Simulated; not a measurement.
# Ag2B3: candidate structures, part 2 of 4

Aim: relax 2 candidate structures of Ag2B3 by the same steps and rank them by energy.

DFT PBE, scalar-relativistic, plane waves, PAW.

**5. A first look at the start (candidate B)**

File input.yaml:

```yaml
crystal:
  lattice:
    - [3.4889081458, 0.0, 0.0]
    - [-1.7444540729, 3.0214830857, 0.0]
    - [0.0, 0.0, 5.4281743486]
  atoms:
    - { symbol: Ag, position: [0.3333333333, 0.6666666667, 0.245] }
    - { symbol: Ag, position: [0.6666666667, 0.3333333333, 0.755] }
    - { symbol: B, position: [0.0, 0.0, 0.0] }
    - { symbol: B, position: [0.3333333333, 0.6666666667, 0.645] }
    - { symbol: B, position: [0.6666666667, 0.3333333333, 0.355] }
basis:
  ecutwfc: 420
kpoints:
  mp_grid: { grid: [6, 6, 4] }
hamiltonian:
  xc: pbe
scf:
  occupations: { method: gaussian, width: 0.1 }
  lower_state_search: "off"
output:
  forces: true
  stress: true
  eigenvalues: true
```

Command:

```
> dft run input.yaml --threads 1 --pin off --max-ram 2560MiB --backend cpu --events-out ev --progress --plain --runs-dir out
```

Standard output (excerpt; [...] marks lines left out):

```text
[...]
SCF converged after 7 iterations
Free energy (F): -15640.290136 eV
[...]
E sigma→0 (E₀):  -15640.288187 eV
Entropy (-TS):   -0.003898 eV (-0.780 meV/atom)
Fermi energy:    14.887011 eV
[...]
--- Forces (eV/Å), atoms counted from 1 ---
  atom   1  Ag     0.00000000    -0.00000000    -2.08214757
  atom   2  Ag     0.00000000     0.00000000     2.08214757
  atom   3  B      0.00000000     0.00000000     0.00000000
  atom   4  B     -0.00000000    -0.00000000    -0.72803140
  atom   5  B      0.00000000     0.00000000     0.72803140
[...]
--- Stress (GPa, compression-positive) ---
       20.277653      -0.000000       0.000000
       -0.000000      20.277653      -0.000000
        0.000000      -0.000000       8.979780
  P = ⅓ Tr σ = 16.5117 GPa (165.117 kbar)
--- Band table (eV; the first three rows and the last of 24) ---
[...]
```

It took 1.7 s on 1 thread of Arm Neoverse V2, shared host; peak memory 0.32 GiB.

From the probe: pressure 16.5 GPa, largest force 2.08 eV/Å, gap on this mesh none (metal). Stress or forces are large, so a loose relaxation on a coarse mesh comes first.

(Continued in part 3 of 4.)
